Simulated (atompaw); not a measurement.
# A PAW (atompaw) potential for Cl, from input to tests

Aim: build the potential from the settings below, then test how well it stands in for the atom: scattering, ghost states and the plane-wave cutoff that it needs.

Method: atompaw 4.2.0.5, PBE, scalar-relativistic.

### Step 1. Settings

The settings as typed:

```
element                 : chlorine (Cl, Z = 17)
type                    : PAW
frozen core             : [Ne]
valence charge          : 7
reference configuration : 3s2 3p3 (charge +2)
partial waves           : 3s (bound): rc 1.55 bohr; 3s channel at -2.1 Ry: rc 1.55 bohr; 3p (bound): rc 1.55 bohr; 3p channel at 3 Ry: rc 1.55 bohr; 3d channel at 0.05 Ry: rc 1.25 bohr; 3d channel at 2.6 Ry: rc 1.25 bohr
local potential         : bessel scheme, radius 1.30 bohr
core correction         : smooth core density matched at 0.80 bohr
augmentation charge     : besselshape compensation charge, radius 1.25 bohr; PAW radius 1.55 bohr; waves and projectors: custom rrkj gramschmidtortho
```

### Step 2. Generating the potential

File Cl.input:

```
Cl 17
GGA-PBE scalarrelativistic loggrid 1500 logderivrange -5 5 251
3 3 0 0 0 0
3 1 3
0 0 0
c
c
v
c
v
2
1.55 1.25 1.30 0.80
y
-2.1
n
y
3
n
y
0.05
y
2.6
n
custom rrkj gramschmidtortho besselshape
bessel
1.55
1.55
1.55
1.55
1.25
1.25
PWSCFOUT
UPFDX 0.0125d0 UPFXMIN -7.d0 UPFZMESH 17.d0
END
```

Launch:

```sh
$ atompaw < Cl.input > Cl.log
```

Output in the file Cl (summary file):

```text
 Completed calculations for Cl (AE)

 Exchange-correlation type: GGA, Perdew-Burke-Ernzerhof

 Radial integration grid is logarithmic 
 r0 =   4.7245608E-04 h =   8.0317534E-03   n =      1500 rmax =   8.0000000E+01

 Scalar relativistic calculation

 AEatom converged in  21 iterations
   nz     =  17.00
   delta  =       1.142138071617E-17

 All Electron Orbital energies:         
  n  l      occupancy      energy
  1  0      2.0000000E+00 -2.0432577E+02
  2  0      2.0000000E+00 -2.0622653E+01
  3  0      2.0000000E+00 -3.3013264E+00
  2  1      6.0000000E+00 -1.6140702E+01
  3  1      3.0000000E+00 -2.3287904E+00

 Total energy
   Total                    :     -919.97652563170732

 ---
 Completed calculations for Cl (SC)

 Exchange-correlation type: GGA, Perdew-Burke-Ernzerhof

 Radial integration grid is logarithmic 
 r0 =   4.7245608E-04 h =   8.0317534E-03   n =      1500 rmax =   8.0000000E+01

 Scalar relativistic calculation

 SCatom converged in   1 iterations
   nz     =  17.00
   delta  =       1.699391081061E-18

 Valence Electron Orbital energies:         
  n  l      occupancy      energy
   3  0      2.0000000E+00 -3.3013264E+00
   3  1      3.0000000E+00 -2.3287904E+00

 Total energy
   Total                    :     -919.97652563183135
   Valence                  :      -76.33580283142889

 PAW parameters: 
       lmax =            2
         rc =    1.5498169608639323     
        irc =         1009
   rc_shape =    1.2576444026125246     
    rc_vloc =    1.3091970412564662     
    rc_core =   0.80191623003186829     
   Vloc: truncated form - Vps(r)=A.sin(qr)/r for r<rc
   Projector type: RRKJ pseudization + Gram-Schmidt ortho.
   Bessel compensation charge shape zeroed at   1.2576E+00

 Number of basis functions     6
 No.   n  nodes  l      Energy         Cp coeff         Occ
  1    3    2    0   -0.3301326E+01  0.1000000E+01  0.2000000E+01
  2  999    3    0   -0.2100000E+01  0.6781532E-02  0.0000000E+00
  3    3    1    1   -0.2328790E+01  0.1000000E+01  0.3000000E+01
  4  999    2    1    0.3000000E+01  0.2578936E+00  0.0000000E+00
  5  999    0    2    0.5000000E-01  0.1000000E+01  0.0000000E+00
  6  999    1    2    0.2600000E+01 -0.2843313E-02  0.0000000E+00

 Eigenvalues of overlap operator (in the basis of projectors):
    1        4.49544084E-03
    2        8.00674613E-02
    3        3.21835409E-01
    4        6.86105384E-01
    5        1.62808265E+00
    6        4.03897652E+00

 Orbital leakage outside PAW augmentation regions
   orb  is_core?  %out_of_sphere
   1 0    T           0.00
   2 0    T           0.01
   3 0    F          37.53
   2 1    T           0.03
   3 1    F          48.37

 Summary of PAW energies
   Total valence energy     :    -76.33586855525024
   Smooth energy            :     45.53891968748771
   One center               :   -121.87478824273796
   Smooth kinetic           :     10.56222799076564
   Vloc energy              :      7.08213068348897
   Smooth exch-corr         :    -11.51460675344217
   One-center xc            :    -43.05160231960308
```

It took 1 s on 1 thread of Intel Xeon 6975P-C, shared host.

Partial waves on a coarse radial grid (AE all-electron, PS pseudo):

| r (bohr) | 3p AE | 3p PS | 3s AE | 3s PS |
| --- | --- | --- | --- | --- |
| 0.060 | -0.1109 | 0.0060 | 0.2367 | 0.0889 |
| 0.119 | -0.2696 | 0.0233 | 0.0075 | 0.1754 |
| 0.179 | -0.3768 | 0.0520 | -0.2521 | 0.2616 |
| 0.238 | -0.4118 | 0.0902 | -0.4125 | 0.3439 |
| 0.298 | -0.3856 | 0.1378 | -0.4652 | 0.4242 |
| 0.358 | -0.3140 | 0.1928 | -0.4275 | 0.5005 |
| 0.417 | -0.2152 | 0.2524 | -0.3299 | 0.5708 |
| 0.477 | -0.0989 | 0.3167 | -0.1938 | 0.6371 |
| 0.537 | 0.0236 | 0.3830 | -0.0404 | 0.6976 |
| 0.596 | 0.1430 | 0.4481 | 0.1137 | 0.7512 |
| 0.656 | 0.2589 | 0.5127 | 0.2642 | 0.7994 |
| 0.715 | 0.3642 | 0.5730 | 0.4001 | 0.8405 |
| 0.775 | 0.4608 | 0.6298 | 0.5227 | 0.8759 |
| 0.835 | 0.5462 | 0.6811 | 0.6281 | 0.9047 |
| 0.894 | 0.6189 | 0.7253 | 0.7146 | 0.9269 |
| 0.954 | 0.6817 | 0.7636 | 0.7860 | 0.9434 |
| 1.013 | 0.7328 | 0.7944 | 0.8404 | 0.9539 |
| 1.073 | 0.7743 | 0.8190 | 0.8808 | 0.9590 |
| 1.133 | 0.8059 | 0.8370 | 0.9076 | 0.9589 |
| 1.192 | 0.8282 | 0.8487 | 0.9221 | 0.9540 |
| 1.252 | 0.8427 | 0.8551 | 0.9265 | 0.9444 |
| 1.312 | 0.8499 | 0.8566 | 0.9217 | 0.9307 |
| 1.371 | 0.8507 | 0.8537 | 0.9096 | 0.9133 |
| 1.431 | 0.8459 | 0.8468 | 0.8909 | 0.8920 |
| 1.490 | 0.8364 | 0.8366 | 0.8676 | 0.8677 |
| 1.550 | 0.8227 | 0.8227 | 0.8398 | 0.8398 |

### Step 3. Does it scatter like the atom?

Taken from the files of the generation run. The phase is arctan(r·u′/u) with u = r·R, unwrapped, with energies in Ry. A pole is an energy at which the radial function vanishes at the test radius. The pseudo phase is shifted by a multiple of π to meet the all-electron one at the reference energy. Levels narrower than the energy grid can be missing from the poles. The last column is the largest difference on the grid between −1 and +1 Ry.

```tsv
channel	radius (bohr)	reference (Ry)	poles AE	poles PS	window around the reference with phases within 0.05 rad (Ry)	largest difference near zero (rad)
s	1.55	-3.30	0.66	0.66	the whole range	0.001
p	1.55	-2.33	1.94	1.94	the whole range	0.000
d	1.55	0.05	2.85	2.85	the whole range	0.000
```

Phases (rad) along the scan:

| E (Ry) | s AE | s PS | d AE | d PS |
| --- | --- | --- | --- | --- |
| -5.00 | 0.701 | 0.701 | 1.215 | 1.215 |
| -4.52 | 0.414 | 0.414 | 1.187 | 1.187 |
| -4.04 | -0.025 | -0.025 | 1.152 | 1.152 |
| -3.56 | -0.518 | -0.518 | 1.106 | 1.107 |
| -3.08 | -0.886 | -0.886 | 1.045 | 1.046 |
| -2.60 | -1.115 | -1.115 | 0.959 | 0.959 |
| -2.12 | -1.258 | -1.258 | 0.828 | 0.828 |
| -1.64 | -1.354 | -1.354 | 0.615 | 0.615 |
| -1.16 | -1.422 | -1.422 | 0.256 | 0.256 |
| -0.68 | -1.473 | -1.474 | -0.264 | -0.264 |
| -0.20 | -1.514 | -1.514 | -0.749 | -0.748 |
| 0.28 | -1.548 | -1.548 | -1.060 | -1.060 |
| 0.76 | -1.576 | -1.577 | -1.245 | -1.245 |
| 1.24 | -1.602 | -1.602 | -1.364 | -1.364 |
| 1.72 | -1.625 | -1.626 | -1.446 | -1.446 |
| 2.20 | -1.646 | -1.648 | -1.507 | -1.507 |
| 2.68 | -1.667 | -1.669 | -1.556 | -1.556 |
| 3.16 | -1.688 | -1.691 | -1.597 | -1.597 |
| 3.64 | -1.708 | -1.714 | -1.633 | -1.633 |
| 4.12 | -1.730 | -1.738 | -1.668 | -1.668 |
| 4.60 | -1.753 | -1.765 | -1.702 | -1.701 |

### Step 4. Cutoff and ghost test in a Bessel basis

This step uses the generator's waves and projectors in a separate script. Basis: spherical Bessel functions vanishing at 20 bohr, q² up to the cutoff; potential fixed at the reference.

All-electron valence levels (Ry): 3s -3.3013, 3p -2.3288. The lowest levels of each channel (Ry) by cutoff; the last column sums, over occupied levels, occupation times the distance from the level at 400 Ry. A positive value at high cutoff is not a bound level.

| cutoff (Ry) | s #1 | p #1 | d #1 | f #1 | Σ f·Δε (mRy) |
| --- | --- | --- | --- | --- | --- |
| 8 | -3.2976 | -2.1700 | -0.8017 | -0.2796 | 484.3 |
| 10 | -3.3004 | -2.2370 | -0.8340 | -0.2798 | 277.6 |
| 12 | -3.3008 | -2.2777 | -0.8631 | -0.2800 | 154.7 |
| 15 | -3.3009 | -2.3087 | -0.8898 | -0.2801 | 61.7 |
| 18 | -3.3009 | -2.3184 | -0.9259 | -0.2801 | 32.5 |
| 25 | -3.3011 | -2.3272 | -0.9669 | -0.2801 | 5.7 |
| 30 | -3.3013 | -2.3284 | -0.9905 | -0.2801 | 1.7 |
| 35 | -3.3013 | -2.3287 | -1.0071 | -0.2801 | 0.6 |
| 40 | -3.3013 | -2.3288 | -1.0172 | -0.2801 | 0.5 |
| 45 | -3.3013 | -2.3288 | -1.0213 | -0.2801 | 0.4 |
| 400 | -3.3014 | -2.3289 | -1.0266 | -0.2801 | 0.0 |

The sum stays within 10 mRy from 25 Ry and within 1 mRy from 35 Ry. The sum leaves out empty levels, which can need more. Ghost test: no level below the all-electron spectrum of its channel (s, p, d, f tested).

### Step 5. What came out

| quantity | value |
| --- | --- |
| cutoffs for 10 and 1 mRy, occupied levels | 25 Ry and 35 Ry |
| bound ghosts | none found |
| largest phase difference near zero energy, channels read | 0.001 rad |
| lowest eigenvalue of the overlap (Bessel basis) | 0.433 (s) |
| share of valence orbitals outside the PAW sphere | 3s 38 %, 3p 48 % |
| UPF file | written |

By its cutoff, 25 Ry for the looser tolerance, it is soft on the atom at that tolerance. The slowest occupied level is 3p: taken alone it needs 30 Ry to come within 1 mRy, against 12 Ry for 3s. The Bessel-basis test finds no level below the valence levels. Near zero energy the phases of the channels with partial waves agree within 0.001 rad. All of this concerns the isolated atom, not yet a solid.
